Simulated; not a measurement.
**Tb3InOs: a trial structure relaxed**

The task: take a trial cell of Tb3InOs to zero force and stress.

Method: DFT PBE, scalar-relativistic, plane waves, PAW; 4f electrons in the core of a trivalent norm-conserving potential.

## Step 1: The system as given

Symmetry: Pm-3m, No. 221, cubic system. The conventional cell has a = 5.028 Å, b = 5.028 Å, c = 5.028 Å, α = 90.00°, β = 90.00°, γ = 90.00°. Tb (site symmetry 4/mmm) has 2 Os at 2.51 Å in its first shell of neighbours. In (site symmetry m-3m) is surrounded by 12 Tb at 3.56 Å. Os (site symmetry m-3m) is surrounded by 6 Tb at 2.51 Å.

As a file:

```cif
data_structure
_symmetry_space_group_name_H-M 'P 1'
_symmetry_Int_Tables_number 1
_cell_length_a 5.0278
_cell_length_b 5.0278
_cell_length_c 5.0278
_cell_angle_alpha 90.000
_cell_angle_beta 90.000
_cell_angle_gamma 90.000
_cell_volume 127.10
loop_
_atom_site_label
_atom_site_type_symbol
_atom_site_fract_x
_atom_site_fract_y
_atom_site_fract_z
_atom_site_occupancy
Tb1 Tb 0.00000 0.50000 0.50000 1
Tb2 Tb 0.50000 0.00000 0.50000 1
Tb3 Tb 0.50000 0.50000 0.00000 1
In1 In 0.00000 0.00000 0.00000 1
Os1 Os 0.50000 0.50000 0.50000 1
```

A structure generator made this guess: species swapped into a database cell of Sc3InB (Pm-3m, No. 221), with Tb on the Sc sites and Os on the B sites. Its size is a rough estimate.

## Step 2: The guess as it stands, on a coarse mesh

input.yaml reads:

```yaml
crystal:
  lattice:
    - [5.02780161, 0.0, 0.0]
    - [0.0, 5.02780161, 0.0]
    - [0.0, 0.0, 5.02780161]
  atoms:
    - { symbol: Tb, position: [0.0, 0.5, 0.5] }
    - { symbol: Tb, position: [0.5, 0.0, 0.5] }
    - { symbol: Tb, position: [0.5, 0.5, 0.0] }
    - { symbol: In, position: [0.0, 0.0, 0.0] }
    - { symbol: Os, position: [0.5, 0.5, 0.5] }
basis:
  ecutwfc: 690
kpoints:
  mp_grid: { grid: [4, 4, 4] }
hamiltonian:
  xc: pbe
  pseudopotentials:
    kind: paw
    paw: { Tb: "pseudopotentials/pbe/nc/lanthanide_3plus/Tb.nc.paw" }
scf:
  occupations: { method: gaussian, width: 0.1 }
  lower_state_search: "off"
output:
  forces: true
  stress: true
  eigenvalues: true
```

Started as:

```sh
$ dft run input.yaml --threads 1 --pin off --max-ram 2560MiB --backend cpu --events-out ev --progress --plain --runs-dir out
```

The log of the run, cut to the lines that bear on the results:

```text
Warning: RAYON_NUM_THREADS=1 ignored (pool sized by the plan → 1); use --threads N
Tb: read from a norm-conserving record beside PAW files; such a site has no one-centre terms, and under a hybrid no exact exchange with its core (scaled_semilocal), whatever hamiltonian.pseudopotentials.frozen_core_exchange says
[...]
Pseudopotentials: kind: paw
Pseudopotential: Tb, nc, valence charge 11, recommended cutoff 680.284656 eV (normal), <dir>
Pseudopotential: In, paw, valence charge 13, recommended cutoff 420 eV (normal), In.paw
Pseudopotential: Os, paw, valence charge 16, recommended cutoff 420 eV (normal), Os.paw
Functional definition: PBE
[...]
Crystal: 5 atoms, lattice volume = 127.097 Å³
[...]
SCF converged after 10 iterations
Free energy (F): -20462.741863 eV
[...]
E sigma→0 (E₀):  -20462.734857 eV
Entropy (-TS):   -0.014012 eV (-2.802 meV/atom)
Fermi energy:    12.636701 eV
[...]
--- Forces (eV/Å), atoms counted from 1 ---
  atom   1  Tb     0.00000000     0.00000000    -0.00000000
  atom   2  Tb    -0.00000000    -0.00000000     0.00000000
  atom   3  Tb    -0.00000000     0.00000000     0.00000000
  atom   4  In    -0.00000000     0.00000000    -0.00000000
  atom   5  Os     0.00000000     0.00000000     0.00000000
[...]
--- Stress (GPa, compression-positive) ---
       16.399396       0.000000       0.000000
        0.000000      16.399396       0.000000
        0.000000       0.000000      16.399396
  P = ⅓ Tr σ = 16.3994 GPa (163.994 kbar)
--- Band table (eV; the first three rows and the last of 10) ---
[...]
```

It took 7.5 s on 1 thread of Intel Xeon at 2.70GHz, shared host; peak memory 0.48 GiB.

The probe gives pressure 16.4 GPa, largest force 0.00 eV/Å, gap on this mesh none (metal). A cheap, loose relaxation comes first.

## Step 3: Coarse relaxation

input.yaml: that of step 2 with these lines changed.

```diff
@@ -27 +27,6 @@
   eigenvalues: true
+relax:
+  adjacent_minimum: "off"
+  f_tol: 0.04
+  max_steps: 70
+  cell: { stress_tol: 0.4 }
```

Started as:

```sh
$ dft run input.yaml --threads 1 --pin off --max-ram 2560MiB --backend cpu --events-out ev --progress --plain --runs-dir out
```

The log of the run:

```text
Warning: RAYON_NUM_THREADS=1 ignored (pool sized by the plan → 1); use --threads N
Tb: read from a norm-conserving record beside PAW files; such a site has no one-centre terms, and under a hybrid no exact exchange with its core (scaled_semilocal), whatever hamiltonian.pseudopotentials.frozen_core_exchange says
Engine: dft, x86_64-unknown-linux-gnu
[... 5 set-up lines as earlier in the session ...]
  parameter kappa = 0.804
  parameter beta = 0.06672455060314922
  exchange = pbe_x(kappa = kappa, mu = beta*pi^2/3)
  correlation = pbe_c(beta = beta)
Crystal: 5 atoms, lattice volume = 127.097 Å³
Basis set: ecut = 690 eV, 5185 PW (Γ), exchange–correlation on 90×90×90 points (8 copies of the dense FFT grid, shifted against one another)
Bands: 38, of which v1, the nominal top of the filled ones, is band 31 counted from 1 (30 counted from 0)
Symmetry: 48 space group operations
Space group: Pm-3m (ITA 221), of the structure as read, at distance tolerance 5.0e-5 Å
k-points: 10 of 64
Non-local potential: Tb, projectors of the file, l = 0: 2, l = 1: 2, l = 2: 2, l = 3: 1
Non-local potential: In, projectors of the file, l = 0: 2, l = 1: 2, l = 2: 2, l = 3: 2
Non-local potential: Os, projectors of the file, l = 0: 3, l = 1: 2, l = 2: 2, l = 3: 1
PAW form: soft (Blöchl's): semilocal exchange-correlation on the pseudo side does not see the compensation charge
PAW one-centre angular grid: In, 590 points (default); XC on 64 Gauss nodes
PAW one-centre angular grid: Os, 590 points (default); XC on 64 Gauss nodes
Initial density: superposition of atomic densities (chi_scale 0.1, normalization cell, long waves kept (reshape's long-wave potential 0.01 eV rms))
Initial wavefunctions: pseudopotential atomic-orbital guess
Functional: x = pbe(κ = 0.804, μ = 0.2195149727645171), c = pbe(β = 0.06672455060314922)
SCF iter   1: F=—  HF=-20464.816578 eV  |F-HF|=—  |Δ(HF+E_count)|=         —  Δρ=4.95e-2  dr2=1.03e1  ethr=3.10e-3  ⟨swp⟩=6.2  Hψ=1483  notcnv=0
preconditioner: auto → Kerker (q_TF=auto, 2.421 Å⁻¹)  [metal: Δε(μ)=0.024 eV  Ē_g=8.608 eV  σ=0.100 eV  W_gap=0.13  n_scr=26 (ndim 8)  ℏωp=18.0 eV  f_vac=0.000  D(μ)=9.90/eV (n_scr^D=122)]
SCF iter   2: F=—  HF=-20463.178856 eV  |F-HF|=—  |Δ(HF+E_count)|=    1.64e0  Δρ=2.52e-2  dr2=1.62e0  ethr=3.10e-3  ⟨swp⟩=3.0  Hψ=696  notcnv=0  defer=8
preconditioner: auto → Resta (q_TF=auto, 2.421 Å⁻¹)  ε∞=5.7  [insulator: Δε(μ)=0.148 eV  Ē_g=8.321 eV  σ=0.100 eV  W_gap=0.56  n_scr=26 (ndim 8)  ℏωp=18.0 eV  f_vac=0.000  D(μ)=4.56/eV (n_scr^D=32)  ε∞_Penn≈5.7]
SCF iter   3: F=—  HF=-20462.768229 eV  |F-HF|=—  |Δ(HF+E_count)|=   4.11e-1  Δρ=8.16e-3  dr2=1.82e-1  ethr=2.61e-3  ⟨swp⟩=2.4  Hψ=620  notcnv=0  defer=10
SCF iter   4: F=—  HF=-20462.743641 eV  |F-HF|=—  |Δ(HF+E_count)|=   2.46e-2  Δρ=2.81e-3  dr2=2.04e-2  ethr=2.93e-4  ⟨swp⟩=2.4  Hψ=596  notcnv=0  defer=10
SCF iter   5: F=—  HF=-20462.743746 eV  |F-HF|=—  |Δ(HF+E_count)|=   1.05e-4  Δρ=1.88e-3  dr2=1.27e-2  ethr=3.29e-5  ⟨swp⟩=2.5  Hψ=592  notcnv=0  defer=10
SCF iter   6: F=—  HF=-20462.742457 eV  |F-HF|=—  |Δ(HF+E_count)|=   1.29e-3  Δρ=9.99e-4  dr2=3.91e-3  ethr=2.05e-5  ⟨swp⟩=1.7  Hψ=405  notcnv=0  defer=10
SCF iter   7: F=—  HF=-20462.741974 eV  |F-HF|=—  |Δ(HF+E_count)|=   4.83e-4  Δρ=2.63e-4  dr2=2.92e-4  ethr=6.31e-6  ⟨swp⟩=2.0  Hψ=430  notcnv=0  defer=10
SCF iter   8: F=—  HF=-20462.741934 eV  |F-HF|=—  |Δ(HF+E_count)|=   3.97e-5  Δρ=1.19e-4  dr2=5.81e-5  ethr=4.72e-7  ⟨swp⟩=2.0  Hψ=497  notcnv=0  defer=10
SCF iter   9: F=—  HF=-20462.741863 eV  |F-HF|=—  |Δ(HF+E_count)|=   7.13e-5  Δρ=8.41e-6  dr2=1.68e-7  ethr=9.37e-8  ⟨swp⟩=2.1  Hψ=488  notcnv=0  defer=10
SCF iter  10: F=-20462.741863 eV  HF=-20462.741863 eV  |F-HF|=2.52e-8  |Δ(HF+E_count)|=   8.38e-8  Δρ=3.44e-6  dr2=2.96e-8  ethr=1.61e-10  ⟨swp⟩=12.5  Hψ=2001  notcnv=0
SCF 1 converged in 10 iterations: F = -20462.741863 eV  dr2 = 2.96e-8
relax step   1: F+E_penalty+E_count = -20462.74186258 eV  Δ(F+E_penalty+E_count) = +0.000e0 eV  max|allowed force component| = 2.861e-29 eV/Å  Δτ_max = 0.0000 Å  P = +16.399 GPa  Ω = 127.097 Å³  (10 SCF iters, dr2 threshold 1.00e-7 eV, accepted)
Crystal: 5 atoms, lattice volume = 146.606 Å³
Basis set: ecut = 690 eV, 6031 PW (Γ), exchange–correlation on 90×90×90 points (8 copies of the dense FFT grid, shifted against one another)
Initial density: handed on by an earlier stage of this run
Initial wavefunctions: those handed on with the density
iter 1 solved again at ethr=9.65e-4 eV; its pass at ethr=3.10e-3 eV (dr2=5.98e-1 eV) is discarded
SCF iter   1: F=—  HF=-20463.981513 eV  |F-HF|=—  |Δ(HF+E_count)|=         —  Δρ=1.14e-2  dr2=6.04e-1  ethr=9.65e-4  ⟨swp⟩=1.0  Hψ=2378  notcnv=0
preconditioner: auto → Resta (q_TF=auto, 2.364 Å⁻¹)  ε∞=5.5  [insulator: Δε(μ)=0.149 eV  Ē_g=7.944 eV  σ=0.100 eV  W_gap=0.55  n_scr=26 (ndim 8)  ℏωp=16.8 eV  f_vac=0.000  D(μ)=3.54/eV (n_scr^D=26)  ε∞_Penn≈5.5]
SCF iter   2: F=—  HF=-20463.937074 eV  |F-HF|=—  |Δ(HF+E_count)|=   4.44e-2  Δρ=5.71e-3  dr2=1.55e-1  ethr=9.65e-4  ⟨swp⟩=1.1  Hψ=381  notcnv=0
SCF iter   3: F=—  HF=-20463.916691 eV  |F-HF|=—  |Δ(HF+E_count)|=   2.04e-2  Δρ=1.93e-3  dr2=1.62e-2  ethr=2.50e-4  ⟨swp⟩=2.0  Hψ=492  notcnv=0
SCF iter   4: F=—  HF=-20463.914384 eV  |F-HF|=—  |Δ(HF+E_count)|=   2.31e-3  Δρ=7.52e-4  dr2=1.83e-3  ethr=2.61e-5  ⟨swp⟩=1.9  Hψ=496  notcnv=0
SCF iter   5: F=—  HF=-20463.914182 eV  |F-HF|=—  |Δ(HF+E_count)|=   2.02e-4  Δρ=1.33e-4  dr2=5.60e-5  ethr=2.95e-6  ⟨swp⟩=2.3  Hψ=483  notcnv=0
SCF iter   6: F=—  HF=-20463.914098 eV  |F-HF|=—  |Δ(HF+E_count)|=   8.42e-5  Δρ=5.64e-5  dr2=9.09e-6  ethr=9.04e-8  ⟨swp⟩=2.6  Hψ=548  notcnv=0
SCF iter   7: F=-20463.914096 eV  HF=-20463.914096 eV  |F-HF|=1.87e-7  |Δ(HF+E_count)|=   1.53e-6  Δρ=1.12e-5  dr2=2.93e-7  ethr=8.06e-10  ⟨swp⟩=9.5  Hψ=2086  notcnv=0
SCF 2 converged in 7 iterations: F = -20463.914096 eV  dr2 = 2.93e-7
relax step   2: F+E_penalty+E_count = -20463.91409606 eV  Δ(F+E_penalty+E_count) = -1.172e0 eV  max|allowed force component| = 2.119e-29 eV/Å  Δτ_max = 0.0000 Å  P = +3.548 GPa  Ω = 146.606 Å³  energy of the carried Pulay correction = -8.574e-4 eV  (7 SCF iters, dr2 threshold 5.00e-7 eV, accepted)
Crystal: 5 atoms, lattice volume = 153.083 Å³
Basis set: ecut = 690 eV, 6355 PW (Γ), exchange–correlation on 90×90×90 points (8 copies of the dense FFT grid, shifted against one another)
iter 1 solved again at ethr=8.01e-5 eV; its pass at ethr=3.10e-3 eV (dr2=4.96e-2 eV) is discarded
SCF iter   1: F=—  HF=-20464.002142 eV  |F-HF|=—  |Δ(HF+E_count)|=         —  Δρ=2.83e-3  dr2=4.90e-2  ethr=8.01e-5  ⟨swp⟩=1.9  Hψ=2066  notcnv=0
preconditioner: auto → Resta (q_TF=auto, 2.347 Å⁻¹)  ε∞=5.4  [insulator: Δε(μ)=0.122 eV  Ē_g=7.799 eV  σ=0.100 eV  W_gap=0.57  n_scr=26 (ndim 8)  ℏωp=16.4 eV  f_vac=0.000  D(μ)=3.67/eV (n_scr^D=26)  ε∞_Penn≈5.4]
SCF iter   2: F=—  HF=-20463.995804 eV  |F-HF|=—  |Δ(HF+E_count)|=   6.34e-3  Δρ=1.15e-3  dr2=7.95e-3  ethr=7.91e-5  ⟨swp⟩=2.0  Hψ=425  notcnv=0
SCF iter   3: F=—  HF=-20463.994360 eV  |F-HF|=—  |Δ(HF+E_count)|=   1.44e-3  Δρ=2.80e-4  dr2=2.37e-4  ethr=1.28e-5  ⟨swp⟩=2.0  Hψ=490  notcnv=0
SCF iter   4: F=—  HF=-20463.994279 eV  |F-HF|=—  |Δ(HF+E_count)|=   8.09e-5  Δρ=9.07e-5  dr2=1.59e-5  ethr=3.83e-7  ⟨swp⟩=2.2  Hψ=495  notcnv=0
SCF iter   5: F=—  HF=-20463.994281 eV  |F-HF|=—  |Δ(HF+E_count)|=   1.72e-6  Δρ=2.32e-5  dr2=1.08e-6  ethr=2.56e-8  ⟨swp⟩=2.9  Hψ=657  notcnv=0
SCF iter   6: F=-20463.994281 eV  HF=-20463.994281 eV  |F-HF|=3.89e-10  |Δ(HF+E_count)|=   1.25e-7  Δρ=4.70e-6  dr2=3.39e-8  ethr=8.06e-10  ⟨swp⟩=9.5  Hψ=1863  notcnv=0
SCF 3 converged in 6 iterations: F = -20463.994281 eV  dr2 = 3.39e-8
relax step   3: F+E_penalty+E_count = -20463.99428076 eV  Δ(F+E_penalty+E_count) = -8.018e-2 eV  max|allowed force component| = 9.874e-30 eV/Å  Δτ_max = 0.0000 Å  P = +0.536 GPa  Ω = 153.083 Å³  energy of the carried Pulay correction = -1.116e-3 eV  (6 SCF iters, dr2 threshold 5.00e-7 eV, accepted)
Crystal: 5 atoms, lattice volume = 154.297 Å³
iter 1 solved again at ethr=2.89e-6 eV; its pass at ethr=3.10e-3 eV (dr2=1.79e-3 eV) is discarded
SCF iter   1: F=—  HF=-20463.996711 eV  |F-HF|=—  |Δ(HF+E_count)|=         —  Δρ=4.90e-4  dr2=1.52e-3  ethr=2.89e-6  ⟨swp⟩=2.4  Hψ=1897  notcnv=0
preconditioner: auto → Kerker (q_TF=auto, 2.344 Å⁻¹)  [metal: Δε(μ)=0.084 eV  Ē_g=7.768 eV  σ=0.100 eV  W_gap=0.44  n_scr=32 (ndim 8)  ℏωp=16.4 eV  f_vac=0.000  D(μ)=4.09/eV (n_scr^D=26)]
SCF iter   2: F=—  HF=-20463.996524 eV  |F-HF|=—  |Δ(HF+E_count)|=   1.87e-4  Δρ=2.52e-4  dr2=2.05e-4  ethr=2.45e-6  ⟨swp⟩=2.0  Hψ=435  notcnv=0
SCF iter   3: F=—  HF=-20463.996418 eV  |F-HF|=—  |Δ(HF+E_count)|=   1.06e-4  Δρ=1.25e-4  dr2=9.80e-5  ethr=3.31e-7  ⟨swp⟩=2.0  Hψ=493  notcnv=0
SCF iter   4: F=—  HF=-20463.996397 eV  |F-HF|=—  |Δ(HF+E_count)|=   2.08e-5  Δρ=2.06e-5  dr2=7.80e-7  ethr=1.58e-7  ⟨swp⟩=2.0  Hψ=463  notcnv=0
SCF iter   5: F=-20463.996397 eV  HF=-20463.996398 eV  |F-HF|=4.55e-8  |Δ(HF+E_count)|=   1.26e-7  Δρ=7.90e-6  dr2=1.72e-7  ethr=8.06e-10  ⟨swp⟩=8.5  Hψ=1834  notcnv=0
SCF 4 converged in 5 iterations: F = -20463.996397 eV  dr2 = 1.72e-7
relax step   4: F+E_penalty+E_count = -20463.99639749 eV  Δ(F+E_penalty+E_count) = -2.117e-3 eV  max|allowed force component| = 4.838e-30 eV/Å  Δτ_max = 0.0000 Å  P = +0.038 GPa  Ω = 154.297 Å³  energy of the carried Pulay correction = -1.163e-3 eV  (5 SCF iters, dr2 threshold 5.00e-7 eV, accepted)
Basis set: ecut = 690 eV, 6355 PW (Γ), exchange–correlation on 96×96×96 points (8 copies of the dense FFT grid, shifted against one another)
Initial wavefunctions: pseudopotential atomic-orbital guess (no wavefunctions were taken with the density)
iter 1 solved again at ethr=2.55e-7 eV; its pass at ethr=3.10e-3 eV (dr2=1.58e-4 eV) is discarded
SCF iter   1: F=—  HF=-20464.006526 eV  |F-HF|=—  |Δ(HF+E_count)|=         —  Δρ=3.82e-4  dr2=1.37e-5  ethr=2.55e-7  ⟨swp⟩=4.2  Hψ=2649  notcnv=0
preconditioner: auto → Kerker (q_TF=auto, 2.344 Å⁻¹)  [metal: Δε(μ)=0.077 eV  Ē_g=7.765 eV  σ=0.100 eV  W_gap=0.41  n_scr=32 (ndim 8)  ℏωp=16.4 eV  f_vac=0.000  D(μ)=4.18/eV (n_scr^D=26)]
SCF iter   2: F=—  HF=-20464.006791 eV  |F-HF|=—  |Δ(HF+E_count)|=   2.64e-4  Δρ=1.97e-4  dr2=3.65e-6  ethr=2.21e-8  ⟨swp⟩=2.5  Hψ=682  notcnv=0
SCF iter   3: F=—  HF=-20464.006809 eV  |F-HF|=—  |Δ(HF+E_count)|=   1.87e-5  Δρ=5.45e-6  dr2=6.20e-8  ethr=5.89e-9  ⟨swp⟩=2.1  Hψ=658  notcnv=0
SCF iter   4: F=—  HF=-20464.006809 eV  |F-HF|=—  |Δ(HF+E_count)|=   3.07e-9  Δρ=2.68e-6  dr2=1.15e-8  ethr=1.00e-10  ⟨swp⟩=2.2  Hψ=506  notcnv=0
SCF iter   5: F=—  HF=-20464.006809 eV  |F-HF|=—  |Δ(HF+E_count)|=   2.89e-9  Δρ=1.09e-6  dr2=3.42e-9  ethr=5.16e-12  ⟨swp⟩=8.6  Hψ=1645  notcnv=0
SCF iter   6: F=-20464.006809 eV  HF=-20464.006809 eV  |F-HF|=1.53e-10  |Δ(HF+E_count)|=  2.40e-10  Δρ=3.54e-7  dr2=3.44e-10  ethr=5.16e-12  ⟨swp⟩=4.9  Hψ=1209  notcnv=0
SCF 5 converged in 6 iterations: F = -20464.006809 eV  dr2 = 3.44e-10
relax step   5: F+E_penalty+E_count = -20464.00680939 eV  Δ(F+E_penalty+E_count) = -1.041e-2 eV  max|allowed force component| = 1.301e-29 eV/Å  Δτ_max = 0.0000 Å  P = +0.190 GPa  Ω = 154.297 Å³  stress off target by 1.90e-1 GPa  SCF on the basis re-selected at this cell (its energy is not comparable with the rows above)  (6 SCF iters)
basis re-selected at this cell: Δ(F+E_penalty+E_count) = -1.041e-2 eV, ΔP = +0.152 GPa vs the last step (what re-selecting the basis moved, of the pressure what is left beyond the Pulay correction that the steps carried, after the strain that the cell walked since its last selection, with what the two solves' SCF thresholds leave and, on support functions, any second-order correction that the steps lacked; it is no measure of the basis error at this ecutwfc). The dense FFT grid was sized anew with the basis: this SCF ran on 48×48×48 points, the steps before it on 45×45×45, so part of this shift can come from that change (see relax.cell in the input reference). This SCF's stress stands 1.90e-1 GPa from its target on what of the cell is left free (relax.cell.stress_tol is 4.00e-1 GPa) and its largest allowed force component is 1.30e-29 eV/Å (relax.f_tol is 4.00e-2 eV/Å): within both
SCF converged after 6 iterations
Free energy (F): -20464.006809 eV
Harris-Foulkes:  -20464.006809 eV  (|F-HF|=1.53e-10)
Internal energy: -20463.985904 eV  (E = F + TS)
E sigma→0 (E₀):  -20463.996357 eV
Entropy (-TS):   -0.020906 eV (-4.181 meV/atom)
Fermi energy:    10.047548 eV
--- Per-component energies (eV) ---
  E_band       = -683.714871
  E_kinetic    = 1650.306980
  E_local      = -5140.359307  (includes V_loc(G=0)·N_el)
  E_nonlocal   = 461.957297
  E_hartree    = 1915.612461
  E_xc         = -1361.314036
  E_vxc        = -974.192252  (∫ρ·V_xc dr)
  E_paw        = -13166.526047  (= ΣΔE_a)
  E_vpaw       = -512.653467  (= ΣTr[D̂ρ^β])
  E_aug_tail   = -0.000061  (compensation charges beyond the density's cutoff)
  E_ewald      = -4823.663191
  E_smearing   = -0.020906  (= −TS)
  E_closure    = 0.000000  (closes the sum)
  Σ components = -20464.006809   (vs F -20464.006809, Δ=0.00e0)
--- Forces (eV/Å), atoms counted from 1 ---
  atom   1  Tb    -0.00000000    -0.00000000    -0.00000000
  atom   2  Tb    -0.00000000    -0.00000000     0.00000000
  atom   3  Tb    -0.00000000    -0.00000000    -0.00000000
  atom   4  In     0.00000000    -0.00000000     0.00000000
  atom   5  Os     0.00000000    -0.00000000    -0.00000000
  max |Σ_I F_I| component: 1.91e-29 eV/Å
--- Stress (GPa, compression-positive) ---
        0.190031       0.000000      -0.000000
        0.000000       0.190031       0.000000
       -0.000000       0.000000       0.190031
  P = ⅓ Tr σ = 0.1900 GPa (1.900 kbar)
--- Band table (eV; the first three rows and the last of 10) ---
  k-point 0: bands = ["-74.6633", "-35.9180", "-35.8914", "-35.8914", "-34.2609", "-34.2609", "-34.2609", "-12.7720", "-12.7720", "-12.7720", "-12.6508", "-12.6508", "-12.6508", "-12.4895", "-12.4895", "-12.4895", "-4.0780", "-4.0780", "-4.0780", "-4.0755", "-4.0755", "3.8265", "5.9518", "6.9088", "6.9088", "6.9088", "7.1658", "7.1658", "9.6247", "9.6247", "10.4484", "10.4484", "10.4484", "12.0507", "12.3456", "12.3456", "12.3456", "14.2366"]
  k-point 1: bands = ["-74.6633", "-35.9255", "-35.9044", "-35.8914", "-34.2609", "-34.2609", "-34.2337", "-12.7612", "-12.7529", "-12.7529", "-12.6593", "-12.6593", "-12.6529", "-12.5741", "-12.5032", "-12.5032", "-4.0779", "-4.0768", "-4.0768", "-4.0744", "-4.0731", "4.2156", "5.9592", "6.9427", "7.1747", "7.1747", "7.1935", "7.7899", "8.6336", "10.0206", "10.2783", "10.2783", "10.9584", "11.8996", "11.8996", "12.0610", "12.1796", "13.8606"]
  k-point 2: bands = ["-74.6633", "-35.9408", "-35.9091", "-35.8913", "-34.2609", "-34.2609", "-34.2070", "-12.7242", "-12.7242", "-12.7088", "-12.6990", "-12.6771", "-12.6771", "-12.6549", "-12.5173", "-12.5173", "-4.0777", "-4.0755", "-4.0755", "-4.0732", "-4.0707", "4.9374", "5.4328", "6.9776", "7.2192", "7.4940", "7.4940", "8.0841", "9.4272", "10.4789", "10.4789", "10.5585", "10.7030", "10.7590", "10.7590", "12.0143", "12.1237", "12.3094"]
  k-point 9: bands = ["-74.6632", "-35.9408", "-35.9408", "-35.9408", "-34.2071", "-34.2071", "-34.2071", "-12.9334", "-12.7981", "-12.7981", "-12.7981", "-12.5912", "-12.5912", "-12.5598", "-12.5598", "-12.5598", "-4.0797", "-4.0797", "-4.0797", "-4.0687", "-4.0687", "5.2448", "8.2146", "8.2146", "8.2146", "8.3378", "8.3378", "8.3378", "8.9675", "9.6137", "9.6137", "10.1448", "10.1448", "10.1448", "11.5189", "11.5189", "11.5189", "12.2385"]
--- Relaxed structure (4 steps of the walk, 4 accepted, 1 SCFs on fresh bases) ---
  F+E_penalty+E_count = -20464.00680939 eV   max|allowed force component| = 1.301e-29 eV/Å   (the final SCF, on the basis selected at the relaxed cell)
  cell:  # Å, volume = 154.2966 Å³
    - [5.363547508682371, 1.5073912624624575e-33, 2.1827206036388674e-33]
    - [1.5073912624624575e-33, 5.363547508682372, -2.5679065925163143e-34]
    - [1.925929944387236e-33, -2.5679065925163143e-34, 5.363547508682372]
  atoms:
    - { symbol: Tb, position: [1.0055221936185307e-35, 0.5, 0.5] }
    - { symbol: Tb, position: [0.5, -5.2121562126229846e-37, 0.5] }
    - { symbol: Tb, position: [0.5, 0.5, -7.98033487013204e-38] }
    - { symbol: In, position: [-1.7077916621823965e-35, -1.7182658516766936e-36, -8.279597427556274e-37] }
    - { symbol: Os, position: [0.5, 0.5, 0.5] }
```

It took 41 s on 1 thread of Intel Xeon at 2.70GHz, shared host; peak memory 0.53 GiB.

The steps of the relaxation:

| step | E - E(step 1) (eV/cell) | largest force component (eV/Å) | pressure (GPa) | volume (Å³) |
| --- | --- | --- | --- | --- |
| 1 | 0.0000 | 0.0000 | 16.40 | 127.10 |
| 2 | -1.1722 | 0.0000 | 3.55 | 146.61 |
| 3 | -1.2524 | 0.0000 | 0.54 | 153.08 |
| 4 | -1.2545 | 0.0000 | 0.04 | 154.30 |
| 5 | -1.2649 | 0.0000 | 0.19 | 154.30 |

Step 1 is the start. Step 5 repeats the geometry before it on a plane-wave basis chosen anew for that cell, so its energy need not be comparable with the rows above.

|  | before | after | change |
| --- | --- | --- | --- |
| a (Å) | 5.028 | 5.364 | +6.7 % |
| b (Å) | 5.028 | 5.364 | +6.7 % |
| c (Å) | 5.028 | 5.364 | +6.7 % |
| volume (Å³/atom) | 25.42 | 30.86 | +21.4 % |
| shortest distance (Å) | 2.514 | 2.682 | +6.7 % |
| space group (0.01 Å) | Pm-3m | Pm-3m | same |

The run keeps the 48 symmetry operations of the start, so it could not have lowered the symmetry.

(Continued in part 2 of 2.)
